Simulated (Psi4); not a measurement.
# CuCl (cuprous chloride) at HF/3-21G

What is the vertical ionisation energy of CuCl (cuprous chloride) at HF/3-21G? 

The calculation is run with Psi4 1.11.

7 further runs of the same task are left out: 6 that didn't finish, 1 set aside as unsound or not needed. Runs told in other sessions of the task aren't counted.

### 1 The molecule

CuCl: 2 atoms, total charge 0, spin state singlet. As SMILES, `[Cl][Cu]`. Geometry: relaxed at PBE0-D4/def2-TZVP.

Bond lengths: Cl1–Cu2 2.076 Å.

### 2 Energy and gradient at HF/3-21G

File input.in:

```
memory 1600 MB

molecule system {
  Cl
  Cu 1 R2

  R2 = 2.075996
  symmetry c1
  no_reorient
  no_com
}

set {
  basis 3-21G
  puream true
  e_convergence 1e-09
  d_convergence 1e-08
  scf_type pk
}

e, wfn = gradient("scf", return_wfn=True)
oeprop(wfn, "MULLIKEN_CHARGES", "DIPOLE", "MAYER_INDICES")
```

Started as:

```sh
$ psi4 -i input.in -o input.out -n 1
```

input.out:

```text
[...]
  Running in c1 symmetry.
[...]
  Nuclear repulsion =  125.667084551372000
[...]
  Multiplicity = 1
[...]
  Nalpha       = 23
  Nbeta        = 23
[...]
    Number of basis functions: 40
[...]
   @RHF iter   1: -2086.28023930102881   -1.51316e+00   7.78256e-02 ADIIS/DIIS
[...]
   @RHF iter  18: -2088.02007213080833    4.54747e-13   2.92980e-09 DIIS
[...]
    Orbital Energies [Eh]
    ---------------------
    Doubly Occupied:
       1A   -326.698461     2A   -104.013549     3A    -40.669582
       4A    -35.413959     5A    -35.407876     6A    -35.407876
       7A    -10.408576     8A     -7.871946     9A     -7.869038
      10A     -7.869038    11A     -5.039297    12A     -3.349663
      13A     -3.325650    14A     -3.325650    15A     -1.001310
      16A     -0.506130    17A     -0.506130    18A     -0.464063
      19A     -0.464063    20A     -0.436138    21A     -0.389383
      22A     -0.389383    23A     -0.334175
[...]
  @RHF Final Energy: -2088.02007213080833
   => Energetics <=
    Nuclear Repulsion Energy =            125.6670845513719996
    One-Electron Energy =               -3165.0524451628953102
    Two-Electron Energy =                 951.3652884807153214
    Total Energy =                      -2088.0200721308083303
[...]
  -Total Gradient:
     Atom            X                  Y                   Z
    ------   -----------------  -----------------  -----------------
       1        0.000000000004     0.000000000002     0.005729153165
       2       -0.000000000004    -0.000000000002    -0.005729153182
[...]
 Multipole Moments:
 ------------------------------------------------------------------------------------
     Multipole            Electronic (a.u.)      Nuclear  (a.u.)        Total (a.u.)
 ------------------------------------------------------------------------------------
 L = 1.  Multiply by 2.5417464519 to convert [e a0] to [Debye]
 Dipole X            :          0.0000000            0.0000000            0.0000000
 Dipole Y            :          0.0000000            0.0000000            0.0000000
 Dipole Z            :          5.0585506           -2.2323121            2.8262384
 Magnitude           :                                                    2.8262384
[...]
  Mulliken Charges: (a.u.)
   Center  Symbol    Alpha    Beta     Spin     Total
       1    CL     8.80442  8.80442  0.00000 -0.60883
       2    CU    14.19558 14.19558  0.00000  0.60883
   Total alpha = 23.00000, Total beta = 23.00000, Total charge =  0.00000
  Mayer Bond Indices:
[...]
```

Run time: 6.9 s. Hardware: 1 thread of AMD EPYC, shared host; peak memory 0.2 GiB.

### 3 The doublet cation: a single-point energy at UHF/3-21G

File clcu.py:

```python
import psi4

psi4.set_memory('1600 MB')
psi4.set_num_threads(1)
psi4.core.set_output_file('psi4.out', False)

mol = psi4.geometry("""
1 2
Cl
Cu 1 2.075996
units angstrom
symmetry c1
""")

options = {'basis': '3-21G', 'reference': 'uhf', 'puream': True, 'e_convergence': 1e-09, 'd_convergence': 1e-08, 'scf_type': 'pk', 'maxiter': 100}
psi4.set_options(options)

e_tot = psi4.energy("scf", molecule=mol)
print(f'scf energy: {e_tot:.10f} Eh')
```

Started as:

```sh
$ python clcu.py
```

psi4.out:

```text
[...]
  Running in c1 symmetry.
[...]
  Nuclear repulsion =  125.667084551372000
[...]
  Multiplicity = 2
[...]
  Nalpha       = 23
  Nbeta        = 22
[...]
    Number of basis functions: 40
[...]
   @UHF iter   1: -2085.78931603039609   -1.02224e+00   7.86690e-02 DIIS/ADIIS
[...]
   @UHF iter  16: -2087.84283627082141   -7.27596e-12   8.87363e-09 DIIS
[...]
   @S^2 Observed:                7.506063127E-01
[...]
    Orbital Energies [Eh]
    ---------------------
    Alpha Occupied:
       1A   -327.257746     2A   -104.283704     3A    -41.248774
       4A    -36.003029     5A    -36.002154     6A    -35.958537
       7A    -10.679095     8A     -8.141644     9A     -8.138377
      10A     -8.137928    11A     -5.623915    12A     -3.956072
      13A     -3.950343    14A     -3.860033    15A     -1.273504
      16A     -1.113189    17A     -1.052537    18A     -1.023643
      19A     -1.017677    20A     -1.002118    21A     -0.682349
      22A     -0.648393    23A     -0.646615
    Alpha Virtual:
      24A     -0.276250    25A     -0.126615    26A     -0.116643
[...]
  @UHF Final Energy: -2087.84283627082141
   => Energetics <=
    Nuclear Repulsion Energy =            125.6670845513719996
    One-Electron Energy =               -3145.5200895533421317
    Two-Electron Energy =                 932.0101687311483829
    Total Energy =                      -2087.8428362708214081
  UHF NO Occupations:
  HONO-2 :   21  A 1.9999747
  HONO-1 :   22  A 1.9997756
  HONO-0 :   23  A 1.0000000
  LUNO+0 :   24  A 0.0002244
  LUNO+1 :   25  A 0.0000253
[...]
 Multipole Moments:
 ------------------------------------------------------------------------------------
     Multipole            Electronic (a.u.)      Nuclear  (a.u.)        Total (a.u.)
 ------------------------------------------------------------------------------------
 L = 1.  Multiply by 2.5417464519 to convert [e a0] to [Debye]
 Dipole X            :          0.0000000            0.0000000            0.0000000
 Dipole Y            :         -0.0000000            0.0000000           -0.0000000
 Dipole Z            :          5.6616718           -2.2323121            3.4293596
 Magnitude           :                                                    3.4293596
[...]
```

The script printed:

```text
scf energy: -2087.8428362708 Eh
```

Wall time 6.3 s (1 thread of AMD EPYC, shared host); peak memory 0.2 GiB.

### 4 Summary of results

At HF/3-21G:

| quantity | value |
| --- | --- |
| singlet CuCl: total energy | -2088.02007 Eh |
| singlet CuCl: dipole moment | 7.18 D |
| singlet CuCl: HOMO energy | -9.09 eV |
| singlet CuCl: LUMO energy | -0.02 eV |
| singlet CuCl: HOMO–LUMO gap | 9.07 eV |
| singlet CuCl: largest force on an atom | 0.295 eV/Å |
| doublet cation: total energy | -2087.84284 Eh |
| doublet cation: HOMO energy (highest over α and β) | -17.59 eV |
| doublet cation: LUMO energy (lowest over α and β) | -7.52 eV |
| doublet cation: ⟨S²⟩ | 0.751 |
| vertical ionisation energy (to the doublet cation), in doubt | 4.823 eV |

What this shows: The vertical ionisation energy comes to 4.82 eV (465 kJ/mol). The largest force (singlet CuCl) is 0.29 eV/Å: the shape isn't a stationary point for this species at this level. −ε(HOMO) before ionisation, 9.09 eV, is 4.27 eV above this ionisation energy. This ionisation energy lies far from the orbital energy or is small for a neutral ground state: the hole may sit in another orbital, or the first species is not in its lowest state.
